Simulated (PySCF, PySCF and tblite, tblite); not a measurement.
# C7H12Si: telling isomers apart by computed NMR, part 3 of 4

PySCF and tblite. Atoms count from 0. Earlier steps stand in the parts before.

### Step 15. Shieldings, isomer D, conformer 1: mPW1PW91/pcSseg-1 in acetonitrile

What the job is given:

```
{"job": {"xc": "mPW1PW91", "basis": "pcSseg-1", "solvent": "acetonitrile", "kind": "nmr", "pop": false}, "charge": 0, "multiplicity": 1}
Si     2.443442     0.552536    -0.035587
C      0.586925     0.199389     0.079652
C     -0.161894     0.848452     1.221919
C     -1.452589     0.854223     0.920839
C     -1.603404     0.197613    -0.426446
C     -1.307670    -1.300833    -0.186277
C      0.191051    -1.299473     0.167830
C     -0.301763     0.639764    -1.096457
H      3.104896     0.055537     1.173282
H      2.984479    -0.134331    -1.211005
H      2.645306     1.997235    -0.158480
H      0.305398     1.171405     2.135131
H     -2.278588     1.179822     1.527574
H     -2.533650     0.393070    -0.955610
H     -1.925256    -1.705434     0.615005
H     -1.502091    -1.875210    -1.092136
H      0.765148    -1.887799    -0.548535
H      0.383497    -1.698601     1.163365
H     -0.261735     1.714245    -1.273948
H     -0.086649     0.109071    -2.023152
```

What it wrote:

```text
coarse grid: 16672 points
cycle   1  E = -563.2331287836  dE =  1.113e+00  |g| = 3.990e-01  |ddm| = 4.025e+00
cycle   2  E = -563.2146736462  dE =  1.846e-02  |g| = 4.978e-01  |ddm| = 9.040e-01
cycle   3  E = -563.2772351839  dE = -6.256e-02  |g| = 5.404e-02  |ddm| = 5.696e-01
cycle   4  E = -563.2777457475  dE = -5.106e-04  |g| = 2.177e-02  |ddm| = 7.116e-02
cycle   5  E = -563.2778450479  dE = -9.930e-05  |g| = 8.006e-03  |ddm| = 2.445e-02
cycle   6  E = -563.2778595308  dE = -1.448e-05  |g| = 2.387e-03  |ddm| = 8.768e-03
cycle   7  E = -563.2778609399  dE = -1.409e-06  |g| = 2.756e-04  |ddm| = 2.110e-03
final grid: 154848 points
cycle   8  E = -563.3278578406  dE = -5.133e-05  |g| = 5.786e-03  |ddm| = 4.800e-02
cycle   9  E = -563.3278508568  dE =  6.984e-06  |g| = 8.030e-03  |ddm| = 1.461e-02
cycle  10  E = -563.3278667930  dE = -1.594e-05  |g| = 4.263e-04  |ddm| = 8.302e-03
cycle  11  E = -563.3278668204  dE = -2.742e-08  |g| = 2.595e-04  |ddm| = 6.009e-04
cycle  12  E = -563.3278668359  dE = -1.545e-08  |g| = 6.694e-05  |ddm| = 2.585e-04
cycle  13  E = -563.3278668369  dE = -9.711e-10  |g| = 2.529e-05  |ddm| = 7.896e-05
converged SCF energy = -563.3278668369

GIAO shielding tensors (ppm)
atom      isotropic    diamagn.    paramagn.     s11        s22        s33       span
  0 Si     413.783     880.327    -466.544    380.672    395.341    465.336     84.663
  1 C      148.956     249.801    -100.845    140.248    145.512    161.107     20.859
  2 C       40.206     253.277    -213.072    -68.426     37.516    151.527    219.952
  3 C       40.223     254.717    -214.495    -69.665     34.775    155.558    225.224
  4 C      139.646     249.928    -110.282    129.983    136.329    152.625     22.642
  5 C      157.566     247.681     -90.115    141.506    156.181    175.012     33.506
  6 C      154.855     246.141     -91.285    137.403    151.379    175.784     38.381
  7 C      130.419     245.961    -115.541    104.739    136.780    149.740     45.001
  8 H       27.706      29.071      -1.365     24.295     25.531     33.292      8.997
  9 H       27.987      29.116      -1.129     24.262     26.251     33.447      9.186
 10 H       27.867      29.031      -1.164     24.191     25.881     33.529      9.338
 11 H       25.467      32.449      -6.982     23.519     25.926     26.955      3.436
 12 H       25.143      32.174      -7.031     23.757     25.097     26.576      2.819
 13 H       28.824      32.174      -3.350     24.895     25.622     35.954     11.058
 14 H       30.589      29.880       0.709     25.483     27.282     39.003     13.519
 15 H       29.850      30.069      -0.220     24.984     27.005     37.560     12.576
 16 H       29.943      30.923      -0.980     24.367     28.753     36.710     12.344
 17 H       30.636      30.500       0.136     25.254     28.240     38.414     13.160
 18 H       30.378      31.461      -1.083     25.824     28.441     36.869     11.046
 19 H       30.634      31.696      -1.062     26.374     27.285     38.245     11.871
```

Run time: 39 s. Hardware: 1 thread of Arm Neoverse V1, shared host; peak memory 1.1 GiB.

In short: HOMO -6.92 eV, LUMO 0.39 eV; dipole 1.00 D.

### Step 16. Single-point energy, isomer D, conformer 1: B3LYP/def2-SVP in acetonitrile

Changed since step 15:

```diff
@@ -1,2 +1,2 @@
-{"job": {"xc": "mPW1PW91", "basis": "pcSseg-1", "solvent": "acetonitrile", "kind": "nmr", "pop": false}, "charge": 0, "multiplicity": 1}
+{"job": {"xc": "B3LYP", "basis": "def2-SVP", "solvent": "acetonitrile", "kind": "sp"}, "charge": 0, "multiplicity": 1}
 Si     2.443442     0.552536    -0.035587
```

What it wrote:

```text
coarse grid: 16672 points
cycle   1  E = -562.9985727137  dE =  9.859e-01  |g| = 4.316e-01  |ddm| = 4.808e+00
cycle   2  E = -562.9651403027  dE =  3.343e-02  |g| = 5.756e-01  |ddm| = 1.328e+00
cycle   3  E = -563.0521861459  dE = -8.705e-02  |g| = 5.854e-02  |ddm| = 8.702e-01
cycle   4  E = -563.0528060891  dE = -6.199e-04  |g| = 2.568e-02  |ddm| = 1.072e-01
cycle   5  E = -563.0529509849  dE = -1.449e-04  |g| = 9.171e-03  |ddm| = 3.566e-02
cycle   6  E = -563.0529699447  dE = -1.896e-05  |g| = 3.281e-03  |ddm| = 1.321e-02
cycle   7  E = -563.0529727243  dE = -2.780e-06  |g| = 3.269e-04  |ddm| = 3.551e-03
final grid: 154848 points
cycle   8  E = -563.1475045382  dE = -5.527e-05  |g| = 5.463e-03  |ddm| = 5.195e-02
cycle   9  E = -563.1474972062  dE =  7.332e-06  |g| = 7.751e-03  |ddm| = 1.708e-02
cycle  10  E = -563.1475126270  dE = -1.542e-05  |g| = 4.949e-04  |ddm| = 1.059e-02
cycle  11  E = -563.1475126753  dE = -4.833e-08  |g| = 2.482e-04  |ddm| = 8.489e-04
cycle  12  E = -563.1475126891  dE = -1.374e-08  |g| = 8.609e-05  |ddm| = 3.369e-04
cycle  13  E = -563.1475126909  dE = -1.848e-09  |g| = 2.634e-05  |ddm| = 1.216e-04
cycle  14  E = -563.1475126911  dE = -1.739e-10  |g| = 3.782e-06  |ddm| = 3.068e-05
converged SCF energy = -563.1475126911
```

Run time: 17 s. Hardware: 1 thread of Arm Neoverse V1, shared host; peak memory 0.81 GiB.

In short: HOMO -6.56 eV, LUMO 0.37 eV; dipole 0.97 D.

### Step 17. Averages, isomer D: properties at mPW1PW91/pcSseg-1 in acetonitrile

What the job is given:

```
{"job": {"study": "conf", "smiles": "[SiH3][C@]12C=C[C@H](CC1)C2", "search": {"seed": 3719, "n_embed": 45, "ff_keep": 10, "window": 2.5, "nmax": 2, "temps": [250, 298.15, 350], "t_ref": 298.15, "order": 0.001}, "level": {"nmr": {"xc": "mPW1PW91", "basis": "pcSseg-1", "solvent": "acetonitrile"}, "sp": {"xc": "B3LYP", "basis": "def2-SVP", "solvent": "acetonitrile"}}, "kind": "conf"}, "charge": 0, "multiplicity": 1}
Si     2.443442     0.552536    -0.035587
C      0.586925     0.199389     0.079652
C     -0.161894     0.848452     1.221919
C     -1.452589     0.854223     0.920839
C     -1.603404     0.197613    -0.426446
C     -1.307670    -1.300833    -0.186277
C      0.191051    -1.299473     0.167830
C     -0.301763     0.639764    -1.096457
H      3.104896     0.055537     1.173282
H      2.984479    -0.134331    -1.211005
H      2.645306     1.997235    -0.158480
H      0.305398     1.171405     2.135131
H     -2.278588     1.179822     1.527574
H     -2.533650     0.393070    -0.955610
H     -1.925256    -1.705434     0.615005
H     -1.502091    -1.875210    -1.092136
H      0.765148    -1.887799    -0.548535
H      0.383497    -1.698601     1.163365
H     -0.261735     1.714245    -1.273948
H     -0.086649     0.109071    -2.023152
```

What it wrote:

```text
conformer  sym    E(xTB)   E(DFT)   G(298.15 K)  weight  dipole/D
    1     C1      0.000    0.000    0.000   1.0000    0.969

mean shielding (ppm) by class
class atoms           250 K   298.15 K      350 K
  0 Si 0            413.783    413.783    413.783
  1 C  1            148.956    148.956    148.956
  2 C  2             40.206     40.206     40.206
  3 C  3             40.222     40.222     40.222
  4 C  4            139.646    139.646    139.646
  5 C  5            157.566    157.566    157.566
  6 C  6            154.855    154.855    154.855
  7 C  7            130.419    130.419    130.419
  8 H  8,9,10        27.853     27.853     27.853
  9 H  11            25.467     25.467     25.467
 10 H  12            25.143     25.143     25.143
 11 H  13            28.824     28.824     28.824
 12 H  14            30.589     30.589     30.589
 13 H  15             29.85      29.85      29.85
 14 H  16            29.943     29.943     29.943
 15 H  17            30.636     30.636     30.636
 16 H  18            30.378     30.378     30.378
 17 H  19            30.634     30.634     30.634
```

The search (ETKDG and KDG, MMFF94s, GFN2-xTB) embedded 45 structures, kept 1 distinct ones after the force field and 1 after xTB; 1 was carried on (window 2.5 kcal/mol at the search's own energies). Energies: B3LYP/def2-SVP in acetonitrile with D3(BJ).

The conformers at 298 K:

| no. | group | mirror pair | ΔE xTB | ΔE DFT | ΔG | weight (%) | μ (D) | A, B, C (GHz) |
| --- | --- | --- | --- | --- | --- | --- | --- | --- |
| 1 | C1 | no | 0.00 | 0.00 | 0.00 | 100.0 | 0.97 | 3.33, 1.42, 1.29 |

Energies in kcal/mol. ΔG holds xTB vibrations and rotation, symmetry numbers and mirror pairs.

Shifts against references run at the same level (13C TMS 187.0, 1H TMS 31.74, 29Si TMS 347.7 ppm of shielding), by class of atoms, at 298 K:

| atoms | environment | average |
| --- | --- | --- |
| C2 | alkene CH | 146.8 |
| C3 | alkene CH | 146.8 |
| C7 | sp3 CH2 in a ring | 56.6 |
| C4 | allylic sp3 CH | 47.3 |
| C1 | allylic fully substituted sp3 carbon bonded to Si | 38.0 |
| C6 | sp3 CH2 in a ring | 32.1 |
| C5 | sp3 CH2 in a ring | 29.4 |
| H12 | hydrogen on an alkene CH | 6.60 |
| H11 | hydrogen on an alkene CH | 6.27 |
| H8, H9, H10 | hydrogen on a silicon bonded to C | 3.89 |
| H13 | hydrogen on an allylic sp3 CH | 2.92 |
| H15 | hydrogen on an sp3 CH2 in a ring | 1.89 |
| H16 | hydrogen on an sp3 CH2 in a ring | 1.80 |
| H18 | hydrogen on an sp3 CH2 in a ring | 1.36 |
| H14 | hydrogen on an sp3 CH2 in a ring | 1.15 |
| H19 | hydrogen on an sp3 CH2 in a ring | 1.11 |
| H17 | hydrogen on an sp3 CH2 in a ring | 1.10 |
| Si0 | silicon bonded to C, 3 H | -66.1 |

Effective distances for nuclear Overhauser effects, ⟨r⁻⁶⟩^(−1/6) over all pairs of two classes (Å): H16···H17 1.76; H14···H15 1.77; H18···H19 1.78; H15···H16 2.33; H14···H17 2.37; H13···H15 2.50; H15···H19 2.61; H12···H13 2.62.

### Step 18. Shieldings, isomer C, conformer 1: WP04/pcSseg-1 in cyclohexane

What the job is given:

```
{"job": {"xc": "WP04", "basis": "pcSseg-1", "solvent": "cyclohexane", "kind": "nmr", "pop": false}, "charge": 0, "multiplicity": 1}
Si     2.699786    -0.697010     0.383665
C      0.983510    -0.153602    -0.113483
C      0.222608    -0.554145    -1.134802
C     -1.119422     0.115464    -1.022821
C     -1.806859    -0.551867     0.192094
C     -0.939689    -0.083310     1.375342
C      0.125857     0.801833     0.692547
C     -0.703704     1.457799    -0.413493
H      3.205117    -1.664745    -0.590382
H      2.652469    -1.308255     1.717155
H      3.576541     0.477755     0.435451
H      0.467867    -1.285927    -1.883887
H     -1.726247     0.137595    -1.925362
H     -1.825992    -1.636473     0.092513
H     -2.833634    -0.198526     0.285545
H     -0.478981    -0.914164     1.908637
H     -1.521897     0.500334     2.088531
H      0.662682     1.459790     1.372515
H     -0.102998     2.063321    -1.091385
H     -1.542162     2.044815    -0.040635
```

What it wrote:

```text
coarse grid: 16672 points
cycle   1  E = -573.5259511043  dE =  8.589e-01  |g| = 6.847e-01  |ddm| = 4.113e+00
cycle   2  E = -573.3913829508  dE =  1.346e-01  |g| = 9.979e-01  |ddm| = 1.623e+00
cycle   3  E = -573.6500459024  dE = -2.587e-01  |g| = 9.169e-02  |ddm| = 1.129e+00
cycle   4  E = -573.6514299148  dE = -1.384e-03  |g| = 3.866e-02  |ddm| = 1.192e-01
cycle   5  E = -573.6516840830  dE = -2.542e-04  |g| = 2.104e-02  |ddm| = 4.598e-02
cycle   6  E = -573.6517859116  dE = -1.018e-04  |g| = 7.171e-03  |ddm| = 2.166e-02
cycle   7  E = -573.6517985877  dE = -1.268e-05  |g| = 5.685e-04  |ddm| = 5.653e-03
cycle   8  E = -573.6517986742  dE = -8.651e-08  |g| = 1.145e-04  |ddm| = 8.529e-04
final grid: 154848 points
cycle   9  E = -573.7250012764  dE = -8.208e-05  |g| = 9.018e-03  |ddm| = 6.189e-02
cycle  10  E = -573.7249773828  dE =  2.389e-05  |g| = 1.338e-02  |ddm| = 2.133e-02
cycle  11  E = -573.7250226291  dE = -4.525e-05  |g| = 7.600e-04  |ddm| = 1.313e-02
cycle  12  E = -573.7250227177  dE = -8.857e-08  |g| = 4.179e-04  |ddm| = 1.150e-03
cycle  13  E = -573.7250227549  dE = -3.722e-08  |g| = 1.792e-04  |ddm| = 4.703e-04
cycle  14  E = -573.7250227624  dE = -7.493e-09  |g| = 4.470e-05  |ddm| = 1.645e-04
cycle  15  E = -573.7250227629  dE = -4.579e-10  |g| = 7.631e-06  |ddm| = 4.029e-05
converged SCF energy = -573.7250227629

GIAO shielding tensors (ppm)
atom      isotropic    diamagn.    paramagn.     s11        s22        s33       span
  0 Si     414.989     882.643    -467.653    382.483    416.812    445.673     63.190
  1 C       27.384     259.077    -231.693    -73.163     -0.825    156.139    229.302
  2 C       16.867     254.485    -237.618   -103.016     17.701    135.916    238.932
  3 C      125.385     251.220    -125.836    114.976    124.307    136.871     21.895
  4 C      144.722     250.180    -105.459    129.922    143.285    160.959     31.037
  5 C      145.540     250.303    -104.763    131.882    143.398    161.338     29.456
  6 C      123.546     248.003    -124.457    114.777    121.739    134.122     19.346
  7 C      122.284     251.351    -129.067     96.092    128.048    142.712     46.620
  8 H       28.574      29.906      -1.332     25.036     27.207     33.477      8.441
  9 H       28.461      30.266      -1.805     25.028     27.296     33.058      8.030
 10 H       28.413      29.905      -1.492     25.163     26.843     33.232      8.069
 11 H       25.405      34.198      -8.793     24.055     25.003     27.157      3.102
 12 H       29.313      32.036      -2.722     25.842     26.667     35.431      9.589
 13 H       30.913      31.008      -0.095     26.772     27.822     38.146     11.374
 14 H       30.264      29.939       0.325     25.900     27.664     37.229     11.329
 15 H       30.963      31.879      -0.915     26.341     28.763     37.786     11.445
 16 H       30.281      30.546      -0.265     25.837     27.804     37.202     11.365
 17 H       29.301      33.260      -3.959     25.779     27.630     34.496      8.717
 18 H       30.592      31.970      -1.379     27.151     27.734     36.890      9.739
 19 H       30.818      32.001      -1.184     26.668     27.601     38.184     11.516
```

It took 40 s on 1 thread of Arm Neoverse V1, shared host; peak memory 1.1 GiB.

In short: HOMO -7.98 eV, LUMO -1.99 eV; dipole 0.96 D.

### Step 19. Single-point energy, isomer C, conformer 1: B3LYP/pcseg-1 in cyclohexane

Changed since step 18:

```diff
@@ -1,2 +1,2 @@
-{"job": {"xc": "WP04", "basis": "pcSseg-1", "solvent": "cyclohexane", "kind": "nmr", "pop": false}, "charge": 0, "multiplicity": 1}
+{"job": {"xc": "B3LYP", "basis": "pcseg-1", "solvent": "cyclohexane", "kind": "sp"}, "charge": 0, "multiplicity": 1}
 Si     2.699786    -0.697010     0.383665
```

What it wrote:

```text
coarse grid: 16672 points
cycle   1  E = -563.2660883477  dE =  1.029e+00  |g| = 4.289e-01  |ddm| = 4.515e+00
cycle   2  E = -563.2271076564  dE =  3.898e-02  |g| = 5.872e-01  |ddm| = 1.173e+00
cycle   3  E = -563.3181222102  dE = -9.101e-02  |g| = 5.491e-02  |ddm| = 7.679e-01
cycle   4  E = -563.3186506088  dE = -5.284e-04  |g| = 2.520e-02  |ddm| = 8.817e-02
cycle   5  E = -563.3187733771  dE = -1.228e-04  |g| = 1.203e-02  |ddm| = 3.534e-02
cycle   6  E = -563.3188075092  dE = -3.413e-05  |g| = 3.671e-03  |ddm| = 1.462e-02
cycle   7  E = -563.3188108341  dE = -3.325e-06  |g| = 2.428e-04  |ddm| = 3.427e-03
final grid: 154848 points
cycle   8  E = -563.3824740905  dE = -4.390e-05  |g| = 6.310e-03  |ddm| = 3.735e-02
cycle   9  E = -563.3824635205  dE =  1.057e-05  |g| = 9.100e-03  |ddm| = 1.720e-02
cycle  10  E = -563.3824848746  dE = -2.135e-05  |g| = 4.207e-04  |ddm| = 1.068e-02
cycle  11  E = -563.3824849196  dE = -4.503e-08  |g| = 1.334e-04  |ddm| = 8.072e-04
cycle  12  E = -563.3824849234  dE = -3.814e-09  |g| = 5.797e-05  |ddm| = 1.874e-04
cycle  13  E = -563.3824849241  dE = -7.396e-10  |g| = 1.719e-05  |ddm| = 6.276e-05
converged SCF energy = -563.3824849241
```

Wall time 15 s (1 thread of Arm Neoverse V1, shared host); peak memory 0.81 GiB.

Key values: HOMO -6.73 eV, LUMO -0.18 eV; dipole 1.08 D.

### Step 20. Averages, isomer C: properties at WP04/pcSseg-1 in cyclohexane

What the job is given:

```
{"job": {"study": "conf", "smiles": "[SiH3]C1=C[C@H]2CC[C@@H]1C2", "search": {"seed": 3719, "n_embed": 45, "ff_keep": 10, "window": 2.5, "nmax": 2, "temps": [250, 298.15, 350], "t_ref": 298.15, "order": 0.001}, "level": {"nmr": {"xc": "WP04", "basis": "pcSseg-1", "solvent": "cyclohexane"}, "sp": {"xc": "B3LYP", "basis": "pcseg-1", "solvent": "cyclohexane"}, "change": "WP04/pcSseg-1; solvent cyclohexane; energies B3LYP/pcseg-1"}, "kind": "conf"}, "charge": 0, "multiplicity": 1}
Si     2.699786    -0.697010     0.383665
C      0.983510    -0.153602    -0.113483
C      0.222608    -0.554145    -1.134802
C     -1.119422     0.115464    -1.022821
C     -1.806859    -0.551867     0.192094
C     -0.939689    -0.083310     1.375342
C      0.125857     0.801833     0.692547
C     -0.703704     1.457799    -0.413493
H      3.205117    -1.664745    -0.590382
H      2.652469    -1.308255     1.717155
H      3.576541     0.477755     0.435451
H      0.467867    -1.285927    -1.883887
H     -1.726247     0.137595    -1.925362
H     -1.825992    -1.636473     0.092513
H     -2.833634    -0.198526     0.285545
H     -0.478981    -0.914164     1.908637
H     -1.521897     0.500334     2.088531
H      0.662682     1.459790     1.372515
H     -0.102998     2.063321    -1.091385
H     -1.542162     2.044815    -0.040635
```

What it wrote:

```text
conformer  sym    E(xTB)   E(DFT)   G(298.15 K)  weight  dipole/D
    1     C1      0.000    0.000    0.000   1.0000    1.079

mean shielding (ppm) by class
class atoms           250 K   298.15 K      350 K
  0 Si 0            414.989    414.989    414.989
  1 C  1             27.384     27.384     27.384
  2 C  2             16.867     16.867     16.867
  3 C  3            125.385    125.385    125.385
  4 C  4            144.722    144.722    144.722
  5 C  5             145.54     145.54     145.54
  6 C  6            123.546    123.546    123.546
  7 C  7            122.284    122.284    122.284
  8 H  8,9,10        28.482     28.482     28.482
  9 H  11            25.405     25.405     25.405
 10 H  12            29.313     29.313     29.313
 11 H  13            30.913     30.913     30.913
 12 H  14            30.264     30.264     30.264
 13 H  15            30.963     30.963     30.963
 14 H  16            30.281     30.281     30.281
 15 H  17            29.301     29.301     29.301
 16 H  18            30.592     30.592     30.592
 17 H  19            30.818     30.818     30.818
```

Against the first level, at 298 K (shifts, ppm; largest changes first):

| atoms | mPW1PW91/pcSseg-1 in acetonitrile | WP04/pcSseg-1 in cyclohexane | change |
| --- | --- | --- | --- |
| C2 | 162.4 | 158.6 | -3.9 |
| Si0 | -84.2 | -80.7 | +3.5 |
| C5 | 27.3 | 29.9 | +2.6 |
| C4 | 28.1 | 30.7 | +2.6 |
| C6 | 49.8 | 51.9 | +2.1 |
| C3 | 48.0 | 50.0 | +2.1 |
| H8, H9, H10 | 4.08 | 3.51 | -0.58 |
| H11 | 7.04 | 6.58 | -0.46 |
| C7 | 52.9 | 53.1 | +0.3 |
| C1 | 147.8 | 148.0 | +0.3 |

Weights: from B3LYP/def2-SVP in acetonitrile energies 1: 100 %; from B3LYP/pcseg-1 in cyclohexane energies 1: 100 % (with a dispersion term where the level has one and the same thermal terms, so they don't follow from the SCF energies alone).

[end of part 3 of 4]
